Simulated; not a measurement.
# SiC3: a trial structure relaxed, part 2 of 4

Where does this trial cell of SiC3 go when cell and atoms are let free?

DFT PBE, scalar-relativistic, plane waves, PAW.

### Step 4. Rough relaxation on the coarse mesh

Input file input.yaml:

```yaml
crystal:
  lattice:
    - [1.33335849, 0.76981488, 8.70946118]
    - [-1.33335849, 0.76981488, 8.70946118]
    - [0.0, -1.53962977, 8.70946118]
  atoms:
    - { symbol: Si, position: [0.0, 0.0, 0.0] }
    - { symbol: C, position: [0.75, 0.75, 0.75] }
    - { symbol: C, position: [0.25, 0.25, 0.25] }
    - { symbol: C, position: [0.5, 0.5, 0.5] }
basis:
  ecutwfc: 420
kpoints:
  mp_grid: { grid: [6, 6, 6] }
hamiltonian:
  xc: pbe
scf:
  occupations: { method: gaussian, width: 0.1 }
  lower_state_search: "off"
output:
  forces: true
  stress: true
  eigenvalues: true
relax:
  adjacent_minimum: "off"
  f_tol: 0.04
  max_steps: 70
  cell: { stress_tol: 0.4 }
```

On the command line:

```bash
dft run input.yaml --threads 1 --pin off --max-ram 2560MiB --backend cpu --events-out ev --progress --plain --runs-dir out
```

Output:

```text
Warning: RAYON_NUM_THREADS=1 ignored (pool sized by the plan → 1); use --threads N
basis.fft_grid_basis auto: the FFT boxes are laid along the combinations [[1, 0, -1], [0, 1, -1], [0, 0, 1]] of the cell's own vectors, 2.667, 2.667 and 8.844 Å long. The dense box has 18×18×60 points. Along the cell's own vectors, as sized, it would have 60×60×60, 11.11 times as many. Of the 12 symmetry operations that the crystal satisfies within crystal.symmetry.tolerance (time reversal apart; of a slab, those that keep its plane) the dense box along the cell's own vectors carries 12, and the one as laid loses 8 of those. basis.fft_grid_basis: typed keeps the cell's own vectors: state it where this run's energies or levels are differenced outside the engine with another run's, or held beside a run that keeps those vectors.
Engine: dft, x86_64-unknown-linux-gnu
Pseudopotentials: kind: paw
Pseudopotential: Si, paw, valence charge 4, recommended cutoff 420 eV (normal), Si.paw
Pseudopotential: C, paw, valence charge 4, recommended cutoff 420 eV (normal), C.paw
Functional definition: PBE
  parameter kappa = 0.804
  parameter beta = 0.06672455060314922
  exchange = pbe_x(kappa = kappa, mu = beta*pi^2/3)
  correlation = pbe_c(beta = beta)
Crystal: 4 atoms, lattice volume = 53.638 Å³
Basis set: ecut = 420 eV, 1073 PW (Γ), FFT grids on a1−a3, a2−a3, a3, exchange–correlation on 36×36×120 points (8 copies of the dense FFT grid, shifted against one another)
Bands: 12, of which v1, the nominal top of the filled ones, is band 8 counted from 1 (7 counted from 0)
Symmetry: 12 space group operations
Space group: R-3m (ITA 166), of the structure as read, at distance tolerance 3.8e-5 Å
k-points: 32 of 216
Non-local potential: Si, projectors of the file, l = 0: 2, l = 1: 2, l = 2: 2
Non-local potential: C, projectors of the file, l = 0: 2, l = 1: 2, l = 2: 1
PAW form: soft (Blöchl's): semilocal exchange-correlation on the pseudo side does not see the compensation charge
PAW one-centre angular grid: Si, 110 points (default); XC on 64 Gauss nodes
PAW one-centre angular grid: C, 110 points (default); XC on 64 Gauss nodes
Initial density: superposition of atomic densities (neutral atoms: chi_scale 0, normalization atom), corrected by the library's trained network
Initial wavefunctions: pseudopotential atomic-orbital guess
Functional: x = pbe(κ = 0.804, μ = 0.2195149727645171), c = pbe(β = 0.06672455060314922)
SCF iter   1: F=—  HF=-1372.318287 eV  |F-HF|=—  |Δ(HF+E_count)|=         —  Δρ=9.35e-3  dr2=2.34e-1  ethr=1.77e-3  ⟨swp⟩=5.5  Hψ=2229  notcnv=0
preconditioner: auto → none  [metal: Δε(μ)=0.010 eV  Ē_g=6.911 eV  σ=0.100 eV  W_gap=0.06  n_scr=6 (ndim 8)  ℏωp=20.3 eV  f_vac=0.000  D(μ)=3.22/eV (n_scr^D=38)  sad-step TF]
SCF iter   2: F=—  HF=-1372.313786 eV  |F-HF|=—  |Δ(HF+E_count)|=   4.50e-3  Δρ=8.00e-3  dr2=1.73e-1  ethr=1.46e-3  ⟨swp⟩=1.0  Hψ=640  notcnv=0
SCF iter   3: F=—  HF=-1372.304257 eV  |F-HF|=—  |Δ(HF+E_count)|=   9.53e-3  Δρ=2.45e-3  dr2=1.00e-2  ethr=1.08e-3  ⟨swp⟩=1.9  Hψ=437  notcnv=0
SCF iter   4: F=—  HF=-1372.303774 eV  |F-HF|=—  |Δ(HF+E_count)|=   4.83e-4  Δρ=6.71e-4  dr2=6.72e-4  ethr=6.26e-5  ⟨swp⟩=1.7  Hψ=463  notcnv=0
SCF iter   5: F=—  HF=-1372.303803 eV  |F-HF|=—  |Δ(HF+E_count)|=   2.88e-5  Δρ=2.85e-4  dr2=2.68e-4  ethr=4.20e-6  ⟨swp⟩=2.1  Hψ=496  notcnv=0
SCF iter   6: F=—  HF=-1372.303797 eV  |F-HF|=—  |Δ(HF+E_count)|=   5.81e-6  Δρ=1.11e-4  dr2=2.63e-5  ethr=1.67e-6  ⟨swp⟩=1.1  Hψ=375  notcnv=0
SCF iter   7: F=—  HF=-1372.303841 eV  |F-HF|=—  |Δ(HF+E_count)|=   4.36e-5  Δρ=3.57e-5  dr2=3.40e-6  ethr=1.64e-7  ⟨swp⟩=1.1  Hψ=388  notcnv=0
SCF iter   8: F=-1372.303841 eV  HF=-1372.303841 eV  |F-HF|=5.20e-8  |Δ(HF+E_count)|=   7.97e-8  Δρ=5.88e-6  dr2=6.83e-8  ethr=6.25e-10  ⟨swp⟩=4.1  Hψ=1645  notcnv=0
SCF 1 converged in 8 iterations: F = -1372.303841 eV  dr2 = 6.83e-8
relax step   1: F+E_penalty+E_count = -1372.30384071 eV  Δ(F+E_penalty+E_count) = +0.000e0 eV  max|allowed force component| = 8.543e-2 eV/Å  Δτ_max = 0.0000 Å  P = -22.597 GPa  Ω = 53.638 Å³  (8 SCF iters, dr2 threshold 1.00e-7 eV, accepted)
Crystal: 4 atoms, lattice volume = 48.226 Å³
Basis set: ecut = 420 eV, 987 PW (Γ), FFT grids on a1−a3, a2−a3, a3, exchange–correlation on 36×36×120 points (8 copies of the dense FFT grid, shifted against one another)
Initial density: handed on by an earlier stage of this run
Initial wavefunctions: those handed on with the density
SCF iter   1: F=—  HF=-1373.163137 eV  |F-HF|=—  |Δ(HF+E_count)|=         —  Δρ=1.37e-2  dr2=7.34e-1  ethr=3.10e-3  ⟨swp⟩=6.9  Hψ=2557  notcnv=0
preconditioner: auto → none  [metal: Δε(μ)=0.040 eV  Ē_g=7.397 eV  σ=0.100 eV  W_gap=0.22  n_scr=4 (ndim 8)  ℏωp=21.4 eV  f_vac=0.000  D(μ)=2.54/eV (n_scr^D=32)]
SCF iter   2: F=—  HF=-1373.156462 eV  |F-HF|=—  |Δ(HF+E_count)|=   6.67e-3  Δρ=1.08e-2  dr2=5.69e-1  ethr=3.10e-3  ⟨swp⟩=1.7  Hψ=684  notcnv=0  defer=6
SCF iter   3: F=—  HF=-1373.114543 eV  |F-HF|=—  |Δ(HF+E_count)|=   4.19e-2  Δρ=2.01e-3  dr2=2.65e-3  ethr=3.10e-3  ⟨swp⟩=1.5  Hψ=410  notcnv=0  defer=6
SCF iter   4: F=—  HF=-1373.114325 eV  |F-HF|=—  |Δ(HF+E_count)|=   2.18e-4  Δρ=4.14e-4  dr2=1.53e-4  ethr=1.66e-5  ⟨swp⟩=2.4  Hψ=578  notcnv=0  defer=15
SCF iter   5: F=—  HF=-1373.114390 eV  |F-HF|=—  |Δ(HF+E_count)|=   6.45e-5  Δρ=5.31e-4  dr2=4.01e-4  ethr=9.54e-7  ⟨swp⟩=2.1  Hψ=586  notcnv=0  defer=8
SCF iter   6: F=—  HF=-1373.114326 eV  |F-HF|=—  |Δ(HF+E_count)|=   6.43e-5  Δρ=5.67e-5  dr2=2.96e-6  ethr=9.54e-7  ⟨swp⟩=2.1  Hψ=514  notcnv=0  defer=8
SCF iter   7: F=-1373.114325 eV  HF=-1373.114325 eV  |F-HF|=4.10e-8  |Δ(HF+E_count)|=   3.11e-7  Δρ=8.82e-6  dr2=6.36e-8  ethr=2.50e-9  ⟨swp⟩=6.2  Hψ=2038  notcnv=0
SCF 2 converged in 7 iterations: F = -1373.114325 eV  dr2 = 6.36e-8
relax step   2: F+E_penalty+E_count = -1373.11432532 eV  Δ(F+E_penalty+E_count) = -8.105e-1 eV  max|allowed force component| = 2.559e-2 eV/Å  Δτ_max = 0.0048 Å  P = -20.984 GPa  Ω = 48.226 Å³  energy of the carried Pulay correction = +7.614e-3 eV  (7 SCF iters, dr2 threshold 4.00e-7 eV, accepted)
Crystal: 4 atoms, lattice volume = 44.005 Å³
Basis set: ecut = 420 eV, 867 PW (Γ), FFT grids on a1−a3, a2−a3, a3, exchange–correlation on 36×36×120 points (8 copies of the dense FFT grid, shifted against one another)
SCF iter   1: F=—  HF=-1373.820056 eV  |F-HF|=—  |Δ(HF+E_count)|=         —  Δρ=1.26e-2  dr2=5.30e-1  ethr=3.10e-3  ⟨swp⟩=7.0  Hψ=2524  notcnv=0
preconditioner: auto → none  [metal: Δε(μ)=0.023 eV  Ē_g=7.779 eV  σ=0.100 eV  W_gap=0.13  n_scr=4 (ndim 8)  ℏωp=22.4 eV  f_vac=0.000  D(μ)=2.56/eV (n_scr^D=32)]
SCF iter   2: F=—  HF=-1373.804146 eV  |F-HF|=—  |Δ(HF+E_count)|=   1.59e-2  Δρ=7.90e-3  dr2=2.68e-1  ethr=3.10e-3  ⟨swp⟩=1.3  Hψ=650  notcnv=0  defer=2
SCF iter   3: F=—  HF=-1373.782092 eV  |F-HF|=—  |Δ(HF+E_count)|=   2.21e-2  Δρ=1.45e-3  dr2=1.96e-3  ethr=1.68e-3  ⟨swp⟩=1.6  Hψ=417  notcnv=0  defer=11
SCF iter   4: F=—  HF=-1373.782012 eV  |F-HF|=—  |Δ(HF+E_count)|=   8.04e-5  Δρ=4.55e-4  dr2=6.77e-5  ethr=1.22e-5  ⟨swp⟩=1.8  Hψ=433  notcnv=0  defer=16
SCF iter   5: F=—  HF=-1373.782021 eV  |F-HF|=—  |Δ(HF+E_count)|=   9.08e-6  Δρ=9.27e-5  dr2=5.64e-6  ethr=4.23e-7  ⟨swp⟩=2.6  Hψ=637  notcnv=0  defer=10
SCF iter   6: F=-1373.782022 eV  HF=-1373.782022 eV  |F-HF|=7.19e-8  |Δ(HF+E_count)|=   6.89e-7  Δρ=2.34e-5  dr2=2.18e-7  ethr=2.50e-9  ⟨swp⟩=4.6  Hψ=1766  notcnv=0
SCF 3 converged in 6 iterations: F = -1373.782022 eV  dr2 = 2.18e-7
relax step   3: F+E_penalty+E_count = -1373.78202174 eV  Δ(F+E_penalty+E_count) = -6.677e-1 eV  max|allowed force component| = 2.027e-2 eV/Å  Δτ_max = 0.0023 Å  P = -18.210 GPa  Ω = 44.005 Å³  energy of the carried Pulay correction = +1.414e-2 eV  (6 SCF iters, dr2 threshold 4.00e-7 eV, accepted)
[... from here on, the SCF cycles and remarks between the steps are left out ...]
relax step   4: F+E_penalty+E_count = -1374.37234268 eV  Δ(F+E_penalty+E_count) = -5.903e-1 eV  max|allowed force component| = 2.572e-2 eV/Å  Δτ_max = 0.0001 Å  P = -14.994 GPa  Ω = 40.892 Å³  energy of the carried Pulay correction = +1.933e-2 eV  (6 SCF iters, dr2 threshold 4.00e-7 eV, accepted)
relax step   5: F+E_penalty+E_count = -1374.96542844 eV  Δ(F+E_penalty+E_count) = -5.931e-1 eV  max|allowed force component| = 9.923e-2 eV/Å  Δτ_max = 0.0037 Å  P = -12.196 GPa  Ω = 38.373 Å³  energy of the carried Pulay correction = +2.379e-2 eV  (6 SCF iters, dr2 threshold 4.00e-7 eV, accepted)
relax step   6: F+E_penalty+E_count = -1375.52347796 eV  Δ(F+E_penalty+E_count) = -5.580e-1 eV  max|allowed force component| = 3.164e-1 eV/Å  Δτ_max = 0.0066 Å  P = -7.574 GPa  Ω = 36.133 Å³  energy of the carried Pulay correction = +2.796e-2 eV  (6 SCF iters, dr2 threshold 4.00e-7 eV, accepted)
relax step   7: F+E_penalty+E_count = -1376.33846886 eV  Δ(F+E_penalty+E_count) = -8.150e-1 eV  max|allowed force component| = 9.758e-1 eV/Å  Δτ_max = 0.0231 Å  P = -6.672 GPa  Ω = 34.311 Å³  energy of the carried Pulay correction = +3.151e-2 eV  (6 SCF iters, dr2 threshold 4.00e-7 eV, accepted)
relax step   8: F+E_penalty+E_count = -1377.61961158 eV  Δ(F+E_penalty+E_count) = -1.281e0 eV  max|allowed force component| = 1.107e0 eV/Å  Δτ_max = 0.0296 Å  P = -6.548 GPa  Ω = 32.638 Å³  energy of the carried Pulay correction = +3.490e-2 eV  (6 SCF iters, dr2 threshold 4.00e-7 eV, accepted)
relax step   9: F+E_penalty+E_count = -1379.18509397 eV  Δ(F+E_penalty+E_count) = -1.565e0 eV  max|allowed force component| = 1.706e0 eV/Å  Δτ_max = 0.0232 Å  P = -8.076 GPa  Ω = 31.193 Å³  energy of the carried Pulay correction = +3.793e-2 eV  (6 SCF iters, dr2 threshold 4.00e-7 eV, accepted)
relax step  10: F+E_penalty+E_count = -1380.22937955 eV  Δ(F+E_penalty+E_count) = -1.044e0 eV  max|allowed force component| = 1.667e0 eV/Å  Δτ_max = 0.0304 Å  P = +3.209 GPa  Ω = 29.257 Å³  energy of the carried Pulay correction = +4.215e-2 eV  (6 SCF iters, dr2 threshold 4.00e-7 eV, accepted)
relax step  11: F+E_penalty+E_count = -1380.55700302 eV  Δ(F+E_penalty+E_count) = -3.276e-1 eV  max|allowed force component| = 7.707e-2 eV/Å  Δτ_max = 0.1022 Å  P = -6.861 GPa  Ω = 30.142 Å³  energy of the carried Pulay correction = +4.020e-2 eV  (6 SCF iters, dr2 threshold 4.00e-7 eV, accepted)
relax step  12: F+E_penalty+E_count = -1380.57813970 eV  Δ(F+E_penalty+E_count) = -2.114e-2 eV  max|allowed force component| = 8.574e-2 eV/Å  Δτ_max = 0.0035 Å  P = -0.577 GPa  Ω = 29.345 Å³  energy of the carried Pulay correction = +4.196e-2 eV  (6 SCF iters, dr2 threshold 4.00e-7 eV, accepted)
relax step  13: F+E_penalty+E_count = -1380.57881568 eV  Δ(F+E_penalty+E_count) = -6.760e-4 eV  max|allowed force component| = 1.298e-2 eV/Å  Δτ_max = 0.0063 Å  P = +0.066 GPa  Ω = 29.257 Å³  energy of the carried Pulay correction = +4.215e-2 eV  (6 SCF iters, dr2 threshold 4.00e-7 eV, accepted)
Basis set: ecut = 420 eV, 561 PW (Γ), FFT grids on a1−a3, a2−a3, a3, exchange–correlation on 40×40×72 points (8 copies of the dense FFT grid, shifted against one another)
Initial wavefunctions: pseudopotential atomic-orbital guess (no wavefunctions were taken with the density)
iter 1 solved again at ethr=1.86e-7 eV; its pass at ethr=3.10e-3 eV (dr2=2.98e-5 eV) is discarded
SCF iter   1: F=—  HF=-1380.574300 eV  |F-HF|=—  |Δ(HF+E_count)|=         —  Δρ=4.03e-4  dr2=5.14e-6  ethr=1.86e-7  ⟨swp⟩=2.8  Hψ=3375  notcnv=0
preconditioner: auto → none  [metal: Δε(μ)=0.066 eV  Ē_g=11.647 eV  σ=0.100 eV  W_gap=0.36  n_scr=2 (ndim 8)  ℏωp=27.5 eV  f_vac=0.000  D(μ)=1.96/eV (n_scr^D=22)]
SCF iter   2: F=—  HF=-1380.574313 eV  |F-HF|=—  |Δ(HF+E_count)|=   1.33e-5  Δρ=2.03e-4  dr2=1.12e-6  ethr=3.21e-8  ⟨swp⟩=2.0  Hψ=635  notcnv=0
SCF iter   3: F=—  HF=-1380.574324 eV  |F-HF|=—  |Δ(HF+E_count)|=   1.04e-5  Δρ=2.50e-5  dr2=1.56e-7  ethr=7.01e-9  ⟨swp⟩=2.0  Hψ=633  notcnv=0
iter 4 did not close the SCF: its close was put off for the readings that it lacked (scf_convergence_deferred on its scf_iter line)
SCF iter   4: F=-1380.574324 eV  HF=-1380.574324 eV  |F-HF|=6.88e-10  |Δ(HF+E_count)|=   4.99e-8  Δρ=4.39e-6  dr2=2.42e-9  ethr=9.75e-10  ⟨swp⟩=2.3  Hψ=562  notcnv=0
iter 5 did not close the SCF: its close was put off for the readings that it lacked (scf_convergence_deferred on its scf_iter line)
SCF iter   5: F=-1380.574324 eV  HF=-1380.574324 eV  |F-HF|=3.41e-11  |Δ(HF+E_count)|=   1.70e-9  Δρ=6.80e-7  dr2=3.15e-11  ethr=1.51e-11  ⟨swp⟩=2.5  Hψ=624  notcnv=0
SCF iter   6: F=-1380.574324 eV  HF=-1380.574324 eV  |F-HF|=9.09e-13  |Δ(HF+E_count)|=  3.80e-11  Δρ=8.33e-8  dr2=4.01e-13  ethr=1.00e-12  ⟨swp⟩=2.0  Hψ=1141  notcnv=0
SCF 14 converged in 6 iterations: F = -1380.574324 eV  dr2 = 4.01e-13
relax step  14: F+E_penalty+E_count = -1380.57432367 eV  Δ(F+E_penalty+E_count) = +4.492e-3 eV  max|allowed force component| = 8.679e-3 eV/Å  Δτ_max = 0.0000 Å  P = -0.059 GPa  Ω = 29.257 Å³  stress off target by 1.04e-1 GPa  SCF on the basis re-selected at this cell (its energy is not comparable with the rows above)  (6 SCF iters)
basis re-selected at this cell: Δ(F+E_penalty+E_count) = +4.492e-3 eV, ΔP = -0.125 GPa vs the last step (what re-selecting the basis moved, of the pressure what is left beyond the Pulay correction that the steps carried, after the strain that the cell walked since its last selection, with what the two solves' SCF thresholds leave and, on support functions, any second-order correction that the steps lacked; it is no measure of the basis error at this ecutwfc). The dense FFT grid was sized anew with the basis: this SCF ran on 20×20×36 points, the steps before it on 18×18×60, so part of this shift can come from that change (see relax.cell in the input reference). This SCF's stress stands 1.04e-1 GPa from its target on what of the cell is left free (relax.cell.stress_tol is 4.00e-1 GPa) and its largest allowed force component is 8.68e-3 eV/Å (relax.f_tol is 4.00e-2 eV/Å): within both
SCF converged after 6 iterations
Free energy (F): -1380.574324 eV
Harris-Foulkes:  -1380.574324 eV  (|F-HF|=9.09e-13)
Internal energy: -1380.564534 eV  (E = F + TS)
E sigma→0 (E₀):  -1380.569429 eV
Entropy (-TS):   -0.009789 eV (-2.447 meV/atom)
Fermi energy:    13.329381 eV
--- Per-component energies (eV) ---
  E_band       = 91.433551
  E_kinetic    = 304.863096
  E_local      = -153.001576  (includes V_loc(G=0)·N_el)
  E_nonlocal   = 105.275060
  E_hartree    = 40.176799
  E_xc         = -200.370366
  E_vxc        = -227.120678  (∫ρ·V_xc dr)
  E_paw        = -807.616320  (= ΣΔE_a)
  E_vpaw       = -18.935976  (= ΣTr[D̂ρ^β])
  E_aug_tail   = 0.000023  (compensation charges beyond the density's cutoff)
  E_ewald      = -669.891251
  E_smearing   = -0.009789  (= −TS)
  E_closure    = -0.000000  (closes the sum)
  Σ components = -1380.574324   (vs F -1380.574324, Δ=0.00e0)
--- Forces (eV/Å), atoms counted from 1 ---
  atom   1  Si     0.00000000     0.00000000    -0.00000000
  atom   2  C      0.00000000    -0.00000000     0.00867927
  atom   3  C     -0.00000000     0.00000000    -0.00867927
  atom   4  C      0.00000000     0.00000000     0.00000000
  max |Σ_I F_I| component: 3.47e-18 eV/Å
--- Stress (GPa, compression-positive) ---
       -0.103541      -0.000000      -0.000000
       -0.000000      -0.103541      -0.000000
       -0.000000      -0.000000       0.030969
  P = ⅓ Tr σ = -0.0587 GPa (-0.587 kbar)
--- Band table (eV; the first three rows and the last of 32) ---
  k-point 0: bands = ["-6.1090", "-0.4309", "0.3739", "12.3028", "12.3028", "12.3872", "13.5593", "13.5593", "17.0504", "17.0504", "17.8814", "19.7385"]
  k-point 1: bands = ["-5.4514", "-0.1740", "1.3597", "9.0954", "10.9722", "11.0093", "12.8064", "13.1328", "15.7535", "18.0964", "18.9046", "19.4821"]
  k-point 2: bands = ["-3.5066", "1.0423", "3.2585", "4.7944", "7.2856", "9.5719", "11.7245", "12.0182", "14.0032", "15.3490", "19.2966", "21.0486"]
  k-point 31: bands = ["-4.9669", "-4.1185", "6.3455", "7.3312", "11.9855", "11.9855", "13.9868", "13.9868", "17.2613", "17.2613", "19.1679", "19.6863"]
--- Relaxed structure (13 steps of the walk, 13 accepted, 1 SCFs on fresh bases) ---
  F+E_penalty+E_count = -1380.57432367 eV   max|allowed force component| = 8.679e-3 eV/Å   (the final SCF, on the basis selected at the relaxed cell)
  cell:  # Å, volume = 29.2573 Å³
    - [1.3566866343185544, 0.7832833926516881, 4.588653154612559]
    - [-1.3566866343185544, 0.7832833926516881, 4.588653154612559]
    - [9.074403010877237e-34, -1.5665667879376695, 4.588653154162885]
  atoms:
    - { symbol: Si, position: [-2.917630327647746e-20, -2.9176303276477544e-20, -2.917630445240534e-20] }
    - { symbol: C, position: [0.7587597661179512, 0.7587597661179512, 0.7587597661179512] }
    - { symbol: C, position: [0.2412402338820488, 0.2412402338820488, 0.24124023388204882] }
    - { symbol: C, position: [0.5000000000000001, 0.5000000000000001, 0.5000000000000001] }
```

It took 7.5 s on 1 thread of AMD EPYC 9B45 (Zen 5), shared host; peak memory 0.37 GiB.

Relaxation path:

| step | energy from step 1 (eV/cell) | largest force component (eV/Å) | pressure (GPa) | volume (Å³) |
| --- | --- | --- | --- | --- |
| 1 | 0.0000 | 0.0854 | -22.60 | 53.64 |
| 2 | -0.8105 | 0.0256 | -20.98 | 48.23 |
| 3 | -1.4782 | 0.0203 | -18.21 | 44.01 |
| 4 | -2.0685 | 0.0257 | -14.99 | 40.89 |
| 5 | -2.6616 | 0.0992 | -12.20 | 38.37 |
| 6 | -3.2196 | 0.3164 | -7.57 | 36.13 |
| 7 | -4.0346 | 0.9758 | -6.67 | 34.31 |
| 8 | -5.3158 | 1.1070 | -6.55 | 32.64 |
| 9 | -6.8813 | 1.7061 | -8.08 | 31.19 |
| 10 | -7.9255 | 1.6672 | 3.21 | 29.26 |
| 11 | -8.2532 | 0.0771 | -6.86 | 30.14 |
| 12 | -8.2743 | 0.0857 | -0.58 | 29.34 |
| 13 | -8.2750 | 0.0130 | 0.07 | 29.26 |
| 14 | -8.2705 | 0.0087 | -0.06 | 29.26 |

Step 1 is the start. Step 14 repeats the geometry before it on a plane-wave basis chosen anew for that cell, so its energy need not be comparable with the rows above.

Lengths and angles in the start's conventional setting:

|  | before | after | change |
| --- | --- | --- | --- |
| a (Å) | 2.667 | 2.713 | +1.7 % |
| b (Å) | 2.667 | 2.713 | +1.7 % |
| c (Å) | 26.128 | 13.766 | -47.3 % |
| volume (Å³/atom) | 13.41 | 7.31 | -45.5 % |
| shortest distance (Å) | 2.667 | 1.873 | -29.8 % |
| space group (0.01 Å) | R-3m | R-3m | same |

The run keeps the 12 symmetry operations of the start, so it could not have lowered the symmetry.

### Step 5. Spin check on a coarse mesh

Input file input.yaml:

```yaml
crystal:
  lattice:
    - [1.3566866343, 0.7832833935, 4.5886531545]
    - [-1.3566866343, 0.7832833935, 4.5886531545]
    - [0.0, -1.5665667871, 4.5886531545]
  atoms:
    - { symbol: Si, position: [0.0, 0.0, 0.0] }
    - { symbol: C, position: [0.7587597661, 0.7587597661, 0.7587597661], spin: 1.0 }
    - { symbol: C, position: [0.2412402339, 0.2412402339, 0.2412402339], spin: 1.0 }
    - { symbol: C, position: [0.5, 0.5, 0.5], spin: 1.0 }
basis:
  ecutwfc: 420
kpoints:
  mp_grid: { grid: [6, 6, 6] }
hamiltonian:
  xc: pbe
scf:
  occupations: { method: gaussian, width: 0.1 }
  lower_state_search: "off"
output:
  forces: true
  stress: true
  eigenvalues: true
  populations: true
magnetization:
  spin_polarized: true
```

On the command line:

```bash
dft run input.yaml --threads 1 --pin off --max-ram 2560MiB --backend cpu --events-out ev --progress --plain --runs-dir out
```

Output, shortened:

```text
[...]
SCF converged after 18 iterations
Magnetization: -0.0000 μB (8.0000 up, 8.0000 down)
Absolute magnetization: 0.0000 μB (∫|ρ↑−ρ↓|, with the PAW one-centre terms)
Spin contamination: 0.0000 ħ² per cell (⟨S²⟩ above its minimum at these occupations)
[...]
--- Band table (eV; the first three rows and the last of 64) ---
  k-point 0 ↑: bands = ["-6.1090", "-0.4309", "0.3739", "12.3028", "12.3028", "12.3872", "13.5593", "13.5593", "17.0504", "17.0504", "17.8814", "19.7385", "22.2953", "23.8372"]
[...]
--- Löwdin populations: 4 sites ---
  site symbol       q [e]    m [muB]
     0     Si      2.9750    -0.0000
     1      C      4.4701    -0.0000
     2      C      4.4701    -0.0000
     3      C      3.9389    -0.0000
  spilling = 0.009117 (of n_electrons = 16.000000)
```

It took 1.3 s on 1 thread of AMD EPYC 9B45 (Zen 5), shared host; peak memory 0.33 GiB.

By site:

| atom | Löwdin electrons |
| --- | --- |
| Si1 | 2.97 |
| C2 | 4.47 |
| C3 | 4.47 |
| C4 | 3.94 |

The same cell is solved with trial moments on C. The largest site moment that stays is 0.00 μB and the cell's total 0.00 μB. The workflow keeps spin only above 0.25 μB on a site, so the next run goes without spin.

(Continued in part 3 of 4.)
